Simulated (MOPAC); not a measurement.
**PM6 run of CH5BOSi (SMILES O=CB[SiH3])**

Aim: the vertical ionisation energy of CH5BOSi at PM6, from 2 runs. 

The calculation is run with MOPAC 23.2.5.

### 1 The system as given

CH5BOSi has 9 atoms, charge 0, and is taken as a singlet. As SMILES, `O=CB[SiH3]`. Geometry: optimised at PM6. This is one conformer, not always the lowest.

Bond lengths: O1–C2 1.208 Å, C2–B3 1.564 Å, B3–Si4 2.056 Å, C2–H5 1.109 Å, B3–H6 1.189 Å, Si4–H7 1.492 Å, Si4–H8 1.489 Å, Si4–H9 1.490 Å. Some angles: O1–C2–B3 125.8°, C2–B3–Si4 120.6°, O1–C2–H5 122.1°, B3–C2–H5 112.1°, C2–B3–H6 116.5°, Si4–B3–H6 122.7°, B3–Si4–H7 105.0°, B3–Si4–H8 112.3°, B3–Si4–H9 109.1°, H7–Si4–H8 109.9°.

### 2 The harmonic vibrations at PM6

Input file calc.mop:

```
FORCE THERMO(200,600,200) PM6 AUX(PRECISION=6) T=10M THREADS=1

O=CB[SiH3]
O 1.263101 1 1.772813 1 -1.266828 1
C 0.402631 1 0.927764 1 -1.328871 1
B -0.565460 1 0.521238 1 -0.170121 1
Si -0.070775 1 -0.999564 1 1.121345 1
H 0.220167 1 0.338619 1 -2.250476 1
H -1.617921 1 1.074373 1 -0.138981 1
H -0.845618 1 -2.180871 1 0.641721 1
H 1.385799 1 -1.306303 1 1.099958 1
H -0.492658 1 -0.623721 1 2.499901 1
```

On the command line:

```
$ mopac calc.mop
```

calc.out:

```text
MOPAC v23.2.5
PM6 CALCULATION RESULTS
[...]
           Empirical Formula: C H5 O B Si  =     9 atoms
      MOLECULAR POINT GROUP   :   C1
[...]
 DIPOLE           X         Y         Z       TOTAL
 POINT-CHG.     3.630     0.726    -0.829     3.793
 HYBRID        -0.614    -0.363     0.463     0.850
 SUM            3.016     0.363    -0.366     3.060
          GRADIENT NORM =   0.11040
[...]
          ZERO POINT ENERGY      32.829 KCAL/MOL
[...]
 FREQUENCY             8.71         Si4 -- H 7         +29.4% (999.0%)      0.0%
[...]
 FREQUENCY           110.44         C 2 -- B 3         +26.5% (352.3%)      0.0%
[...]
 FREQUENCY          2101.29         Si4 -- H 7         +58.5% ( 76.7%)     99.2%
[...]
 FREQUENCY          2103.18         Si4 -- H 8         +65.5% ( 81.2%)     99.4%
[...]
 FREQUENCY          2594.60         C 2 -- H 5         +98.1% ( 99.9%)     99.9%
[...]
 FREQUENCY          2883.84         B 3 -- H 6         +98.1% (100.0%)    100.0%
[...]
   TEMP. (K)   PARTITION FUNCTION   H.O.F.    ENTHALPY  HEAT CAPACITY ENTROPY
                                   KCAL/MOL   CAL/MOLE    CAL/K/MOL  CAL/K/MOL
 298.00  VIB.     0.1944D+03                  2385.8255    15.3511    18.4786
         ROT.     0.8535D+05                   888.2803     2.9808    25.5445
         INT.     0.1659D+08                  3274.1058    18.3319    44.0231
         TRA.     0.5900D+27                  1480.4672     4.9680    38.7343
         TOT.                       27.681    4754.5730    23.2999    82.7574
 200.00  VIB.     0.5056D+02                  1116.3542    10.4737    13.3778
         ROT.     0.4692D+05                   596.1613     2.9808    24.3558
[...]
           FORCE CONSTANT IN CARTESIAN COORDINATES (Millidynes/A)
    ATOM   CHEMICAL       X               Y               Z
   NUMBER   SYMBOL  FORCE CONSTANT  FORCE CONSTANT  FORCE CONSTANT
      1       O       13.508100        0.684777        0.297230
      2       C       14.130103        5.533812        2.316900
      3       B        3.252599        4.275485        5.163146
      4      Si        3.876047        4.066874        3.751336
      5       H        1.662034        2.818174        0.265243
      6       H        0.649875        0.793542        3.654143
      7       H        2.242756        0.485360        0.272572
      8       H        0.943503        0.472515        1.612732
      9       H        0.255460        2.490269        0.263821
[...]
 * JOB ENDED NORMALLY *
[...]
```

Run time: 0.22 s. Hardware: 1 thread of Arm Neoverse N1, shared host.

### 3 The doublet cation: a single-point energy at PM6

Input file run.mop:

```
PM6 UHF 1SCF DOUBLET DISP CHARGE=1 AUX(PRECISION=6) T=10M THREADS=1
PM6 energy

O      1.263101 +1     1.772813 +1    -1.266828 +1
C      0.402631 +1     0.927764 +1    -1.328871 +1
B     -0.565460 +1     0.521238 +1    -0.170121 +1
Si    -0.070775 +1    -0.999564 +1     1.121345 +1
H      0.220167 +1     0.338619 +1    -2.250476 +1
H     -1.617921 +1     1.074373 +1    -0.138981 +1
H     -0.845618 +1    -2.180871 +1     0.641721 +1
H      1.385799 +1    -1.306303 +1     1.099958 +1
H     -0.492658 +1    -0.623721 +1     2.499901 +1
```

On the command line:

```
$ mopac run.mop
```

run.out:

```text
MOPAC v23.2.5
PM6 CALCULATION RESULTS
[...]
           Empirical Formula: C H5 O B Si  =     9 atoms
      MOLECULAR POINT GROUP   :   C1
[...]
     SCF FIELD WAS ACHIEVED
[...]
                              SUM =        230.33257 KCAL/MOL = FINAL HEAT OF FORMATION
          TOTAL ENERGY            =       -598.41512 EV
          ELECTRONIC ENERGY       =      -1656.76184 EV
          CORE-CORE REPULSION     =       1058.34673 EV
          COSMO AREA              =        123.41 SQUARE ANGSTROMS
          COSMO VOLUME            =        112.06 CUBIC ANGSTROMS
          IONIZATION POTENTIAL    =         14.785383 EV
          ALPHA SOMO LUMO (EV)    =        -14.831 -6.525
          BETA  SOMO LUMO (EV)    =        -14.785 -8.143
          NO. OF ALPHA ELECTRONS  =         11
          NO. OF BETA  ELECTRONS  =         10
          MOLECULAR WEIGHT        =         71.9454         POINT GROUP:  C1
[...]
                             CARTESIAN COORDINATES
   1    O        1.263101000     1.772813000    -1.266828000
   2    C        0.402631000     0.927764000    -1.328871000
   3    B       -0.565460000     0.521238000    -0.170121000
   4   Si       -0.070775000    -0.999564000     1.121345000
   5    H        0.220167000     0.338619000    -2.250476000
   6    H       -1.617921000     1.074373000    -0.138981000
   7    H       -0.845618000    -2.180871000     0.641721000
   8    H        1.385799000    -1.306303000     1.099958000
   9    H       -0.492658000    -0.623721000     2.499901000
           Empirical Formula: C H5 O B Si  =     9 atoms
      MOLECULAR POINT GROUP   :   C1
[...]
              NET ATOMIC CHARGES AND DIPOLE CONTRIBUTIONS
  ATOM NO.   TYPE          CHARGE      No. of ELECS.   s-Pop       p-Pop       d-Pop
    1          O           0.110440        5.8896     1.87519     4.01437
    2          C           0.034026        3.9660     1.21687     2.74911
    3          B           0.090650        2.9093     1.28550     1.62385
    4         Si           0.440393        3.5596     1.23377     1.87234     0.45349
    5          H           0.264314        0.7357     0.73569
    6          H           0.075207        0.9248     0.92479
    7          H          -0.000792        1.0008     1.00079
    8          H          -0.018239        1.0182     1.01824
    9          H           0.004002        0.9960     0.99600
 DIPOLE           X         Y         Z       TOTAL
 POINT-CHG.    -1.133    -0.825    -1.235     1.868
 HYBRID         0.317     1.376    -1.287     1.910
 SUM           -0.816     0.551    -2.522     2.707
[...]
                    (S**2)  =    0.789972
[...]
 * JOB ENDED NORMALLY *
[...]
```

Run time: 0.08 s. Hardware: 1 thread of Arm Neoverse N1, shared host.

### 4 What came out

At PM6:

```
                                          quantity           value
                     run 2, PM6: heat of formation   27.7 kcal/mol
            run 2, PM6: lowest harmonic wavenumber          9 cm⁻¹
           run 2, PM6: highest harmonic wavenumber       2884 cm⁻¹
                     run 2, PM6: zero-point energy    137.4 kJ/mol
                      doublet cation: total energy    -21.99135 Eh
        doublet cation: HOMO energy (over α and β)       -14.79 eV
        doublet cation: LUMO energy (over α and β)        -8.14 eV
                 doublet cation: heat of formation  230.3 kcal/mol
                              doublet cation: ⟨S²⟩           0.790
vertical ionisation energy (to the doublet cation)        8.788 eV
```

**Reading.** Removing an electron at fixed nuclei costs 8.79 eV (203 kcal/mol). All 21 modes (run 2, PM6) are real, though the softest (9 cm⁻¹) is within numerical noise.
